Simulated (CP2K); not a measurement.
# CH2BrF (bromofluoromethane) at PBE-D3(0)/x2c-SVPall (DKH2, ngrids 5)

What is the vertical electron affinity of CH2BrF (bromofluoromethane) at PBE-D3(0)/x2c-SVPall (DKH2, ngrids 5)? 

Program for the calculation: CP2K 2026.2.

4 further runs of the same task are left out: 3 that didn't finish, 1 set aside as unsound or not needed.

**1. The system as given**

CH2BrF has 5 atoms, charge 0, and is taken as a singlet. SMILES: `FCBr`. The shape is that of a PBE0-D4/def2-TZVP optimisation.

Bond lengths: F1–C2 1.352 Å, C2–Br3 1.935 Å, C2–H4 1.088 Å, C2–H5 1.088 Å. Angles: F1–C2–Br3 110.6°, F1–C2–H4 109.7°, F1–C2–H5 109.8°, Br3–C2–H4 106.9°, Br3–C2–H5 106.9°, H4–C2–H5 112.8°.

**2. The energy at PBE-D3(0)/x2c-SVPall (DKH2, ngrids 5)**

molecule.pdb

```
HETATM    1 F    MOL A   1       0.687   1.171   0.163  1.00  0.00           F
HETATM    2 C    MOL A   1       0.150  -0.067   0.077  1.00  0.00           C
HETATM    3 Br   MOL A   1      -1.545  -0.012  -0.855  1.00  0.00          BR
HETATM    4 H    MOL A   1       0.808  -0.714  -0.500  1.00  0.00           H
HETATM    5 H    MOL A   1      -0.050  -0.452   1.075  1.00  0.00           H
END
```

calc.inp

```
&GLOBAL
  PROJECT_NAME calc
  RUN_TYPE ENERGY
  PRINT_LEVEL MEDIUM
&END GLOBAL

&FORCE_EVAL
  METHOD QUICKSTEP
  &DFT
    BASIS_SET_FILE_NAME ./x2c_svpall.basis
    POTENTIAL_FILE_NAME POTENTIAL
    CHARGE 0
    MULTIPLICITY 1
    &QS
      METHOD GAPW
      EPS_DEFAULT 1.0E-10
    &END QS
    &MGRID
      CUTOFF 220
      REL_CUTOFF 60
      NGRIDS 5
    &END MGRID
    # cluster boundary conditions
    &POISSON
      PERIODIC NONE
      POISSON_SOLVER MULTIPOLE
    &END POISSON
    &SCF
      SCF_GUESS ATOMIC
      EPS_SCF 5.0E-07
      MAX_SCF 40
      &OT ON
        MINIMIZER DIIS
        PRECONDITIONER FULL_ALL
      &END OT
      &OUTER_SCF
        EPS_SCF 5.0E-07
        MAX_SCF 10
      &END OUTER_SCF
    &END SCF
    # exchange and correlation
    &XC
      &XC_FUNCTIONAL PBE
      &END XC_FUNCTIONAL
      &VDW_POTENTIAL
        POTENTIAL_TYPE PAIR_POTENTIAL
        &PAIR_POTENTIAL
          TYPE DFTD3
          PARAMETER_FILE_NAME dftd3.dat
          REFERENCE_FUNCTIONAL PBE
          R_CUTOFF 15
        &END PAIR_POTENTIAL
      &END VDW_POTENTIAL
    &END XC
    &RELATIVISTIC
      METHOD DKH
      DKH_ORDER 2
      TRANSFORMATION ATOM
      POTENTIAL FULL
    &END RELATIVISTIC
    # extra output
    &PRINT
      &MOMENTS
        PERIODIC F
        REFERENCE COM
        MAX_MOMENT 1
      &END MOMENTS
      &MO_CUBES
        NLUMO 3
        NHOMO -1
        WRITE_CUBE F
      &END MO_CUBES
      &HIRSHFELD OFF
      &END HIRSHFELD
    &END PRINT
  &END DFT
  # atoms, cell and kinds
  &SUBSYS
    # vacuum box
    &CELL
      ABC [angstrom] 12.4 11.9 11.9
      PERIODIC NONE
    &END CELL
    &TOPOLOGY
      COORD_FILE_NAME molecule.pdb
      COORD_FILE_FORMAT PDB
      CONN_FILE_FORMAT OFF
      &CENTER_COORDINATES
      &END CENTER_COORDINATES
    &END TOPOLOGY
    &KIND F
      BASIS_SET x2c-SVPall
      POTENTIAL ALL
    &END KIND
    &KIND C
      BASIS_SET x2c-SVPall
      POTENTIAL ALL
    &END KIND
    &KIND Br
      BASIS_SET x2c-SVPall
      POTENTIAL ALL
    &END KIND
    &KIND H
      BASIS_SET x2c-SVPall
      POTENTIAL ALL
    &END KIND
  &END SUBSYS
&END FORCE_EVAL
```

Started as:

```bash
OMP_NUM_THREADS=1 cp2k.psmp calc.inp > calc.out
```

The log of the run:

```text
CP2K| version string:                                       CP2K version 2026.2
[...]
 GLOBAL| Method name                                                        CP2K
[...]
 GLOBAL| Run type                                                         ENERGY
[...]
 DFT| Spin restricted Kohn-Sham (RKS) calculation                            RKS
 DFT| Multiplicity                                                             1
[...]
 DFT| Charge                                                                   0
[...]
 FUNCTIONAL| PBE:
[...]
 QS| Method:                                                                GAPW
[...]
 QS| Density cutoff [a.u.]:                                                110.0
[...]
 QS| Relative density cutoff [a.u.]:                                        30.0
[...]
                             - Atoms:                                          5
[...]
                             - Spherical basis functions:                     70
[...]
 Number of electrons:                                                         52
[...]
     1 OT DIIS     0.15E+00    0.4     0.48204958     -2712.5719967593 -2.71E+03
[...]
     8 OT DIIS     0.15E+00    0.4     0.00000019     -2762.8061796669 -3.05E-09
  *** SCF run converged in     8 steps ***
[...]
  Overlap energy of the core charge distribution:               0.00000196069891
  Self energy of the core charge distribution:               -827.62932406758966
  Core Hamiltonian energy:                                  -2142.82518260795723
  Hartree energy:                                             172.42442056617531
  Exchange-correlation energy:                                -23.41787372287800
  Dispersion energy:                                           -0.00069616879289
[...]
                     Mulliken Population Analysis
 #  Atom  Element  Kind  Atomic population                           Net charge
       1     F        1          9.190216                             -0.190216
       2     C        2          5.810407                              0.189593
       3     BR       3         35.140872                             -0.140872
       4     H        4          0.929297                              0.070703
       5     H        4          0.929207                              0.070793
 # Total charge                             52.000000                 -0.000000
[...]
  Dipole moment [Debye]
    X=  0.7167261E+00 Y= -0.1274927E+01 Z=  0.6046418E+00  Total=      1.5826329
[...]
 HOMO - LUMO gap [eV] :    5.742774
 ENERGY| Total FORCE_EVAL ( QS ) energy [hartree]          -2762.806179666909884
[...]
```

Run time: 21 s. Hardware: 1 thread of AMD EPYC 9R45 (Zen 5), shared host; peak memory 0.72 GiB.

**3. The doublet anion at the same level**

molecule.pdb is that of step 2.

job.inp

```
&GLOBAL
 PROJECT job
 RUN_TYPE ENERGY
 PRINT_LEVEL MEDIUM
&END GLOBAL

&FORCE_EVAL
 METHOD Quickstep
 &DFT
  BASIS_SET_FILE_NAME ./x2c_svpall.basis
  POTENTIAL_FILE_NAME POTENTIAL
  CHARGE -1
  MULTIPLICITY 2
  UKS T
  &QS
   METHOD GAPW
   EPS_DEFAULT 1.0E-10
  &END QS
  &MGRID
   CUTOFF 220
   REL_CUTOFF 60
   NGRIDS 5
  &END MGRID
  ! isolated system
  &POISSON
   PERIODIC NONE
   POISSON_SOLVER MULTIPOLE
  &END POISSON
  &SCF
   SCF_GUESS ATOMIC
   EPS_SCF 5.0E-07
   MAX_SCF 40
   &OT
    MINIMIZER DIIS
    PRECONDITIONER FULL_ALL
   &END OT
   &OUTER_SCF
    EPS_SCF 5.0E-07
    MAX_SCF 10
   &END OUTER_SCF
  &END SCF
  ! functional
  &XC
   &XC_FUNCTIONAL PBE
   &END XC_FUNCTIONAL
   &VDW_POTENTIAL
    POTENTIAL_TYPE PAIR_POTENTIAL
    &PAIR_POTENTIAL
     TYPE DFTD3
     PARAMETER_FILE_NAME dftd3.dat
     REFERENCE_FUNCTIONAL PBE
     R_CUTOFF 15
    &END PAIR_POTENTIAL
   &END VDW_POTENTIAL
  &END XC
  &RELATIVISTIC
   METHOD DKH
   DKH_ORDER 2
   TRANSFORMATION ATOM
   POTENTIAL FULL
  &END RELATIVISTIC
  ! extra output
  &PRINT
   &MOMENTS
    PERIODIC F
    REFERENCE COM
    MAX_MOMENT 1
   &END MOMENTS
   &MO_CUBES
    NLUMO 1
    NHOMO -1
    WRITE_CUBE F
   &END MO_CUBES
   &HIRSHFELD OFF
   &END HIRSHFELD
  &END PRINT
 &END DFT
 ! atoms, cell and kinds
 &SUBSYS
  ! vacuum box
  &CELL
   ABC 12.4 11.9 11.9
   PERIODIC NONE
  &END CELL
  &TOPOLOGY
   COORD_FILE_NAME molecule.pdb
   COORD_FILE_FORMAT PDB
   CONN_FILE_FORMAT OFF
   &CENTER_COORDINATES
   &END CENTER_COORDINATES
  &END TOPOLOGY
  &KIND F
   BASIS_SET x2c-SVPall
   POTENTIAL ALL
  &END KIND
  &KIND C
   BASIS_SET x2c-SVPall
   POTENTIAL ALL
  &END KIND
  &KIND Br
   BASIS_SET x2c-SVPall
   POTENTIAL ALL
  &END KIND
  &KIND H
   BASIS_SET x2c-SVPall
   POTENTIAL ALL
  &END KIND
 &END SUBSYS
&END FORCE_EVAL
```

Started as:

```bash
OMP_NUM_THREADS=1 cp2k.psmp -i job.inp -o job.out
```

The log of the run:

```text
CP2K| version string:                                       CP2K version 2026.2
[...]
 GLOBAL| Method name                                                        CP2K
[...]
 GLOBAL| Run type                                                         ENERGY
[...]
 DFT| Spin unrestricted (spin-polarized) Kohn-Sham calculation               UKS
 DFT| Multiplicity                                                             2
[...]
 DFT| Charge                                                                  -1
[...]
 FUNCTIONAL| PBE:
[...]
 QS| Method:                                                                GAPW
[...]
 QS| Density cutoff [a.u.]:                                                110.0
[...]
 QS| Relative density cutoff [a.u.]:                                        30.0
[...]
                             - Atoms:                                          5
[...]
                             - Spherical basis functions:                     70
[...]
 Number of electrons:                                                         27
[...]
     1 OT DIIS     0.15E+00    0.7     0.23632377     -2713.7749122684 -2.71E+03
[...]
    14 OT DIIS     0.15E+00    0.7     0.00000047     -2762.7129502986  2.88E-09
  *** SCF run converged in    14 steps ***
[...]
  Overlap energy of the core charge distribution:               0.00000196069891
  Self energy of the core charge distribution:               -827.62932406758966
  Core Hamiltonian energy:                                  -2142.33449291774832
  Hartree energy:                                             172.29291306711127
  Exchange-correlation energy:                                -23.71360357035387
  Dispersion energy:                                           -0.00069616879289
[...]
                     Mulliken Population Analysis
 #  Atom  Element  Kind  Atomic population (alpha,beta) Net charge  Spin moment
       1     F        1         4.634906     4.630135    -0.265041     0.004772
       2     C        2         2.906091     2.737635     0.356275     0.168456
       3     BR       3        17.981659    17.608234    -0.589893     0.373425
       4     H        4         0.738561     0.512051    -0.250612     0.226510
       5     H        4         0.738783     0.511945    -0.250728     0.226838
 # Total charge and spin       27.000000    26.000000    -1.000000     1.000000
[...]
  Dipole moment [Debye]
    X= -0.1408707E+01 Y=  0.6877092E+00 Z= -0.8826103E+00  Total=      1.7990002
[...]
 HOMO - LUMO gap [eV] :    6.265806
 ENERGY| Total FORCE_EVAL ( QS ) energy [hartree]          -2762.712950298610849
[...]
```

It took 41 s on 1 thread of AMD EPYC 9R45 (Zen 5), shared host; peak memory 0.88 GiB.

**4. What came out**

Level: PBE-D3(0)/x2c-SVPall (DKH2, ngrids 5).

```
                                         quantity           value
                     singlet CH2BrF: total energy  -2762.80618 Eh
                    singlet CH2BrF: dipole moment          1.58 D
                      singlet CH2BrF: HOMO energy        -6.59 eV
                      singlet CH2BrF: LUMO energy        -0.84 eV
                    singlet CH2BrF: HOMO–LUMO gap         5.74 eV
                singlet CH2BrF: dispersion energy    -1.83 kJ/mol
                      doublet anion: total energy  -2762.71295 Eh
doublet anion: HOMO energy (highest over α and β)         5.67 eV
 doublet anion: LUMO energy (lowest over α and β)         6.59 eV
                 doublet anion: dispersion energy    -1.83 kJ/mol
                              doublet anion: ⟨S²⟩           0.751
vertical electron affinity (to the doublet anion)       -2.537 eV
```

What this shows: The anion lies 2.54 eV (59 kcal/mol) above the neutral: the electron isn't bound at this level, and such a value depends on the basis. Without diffuse functions anions come out too high. 
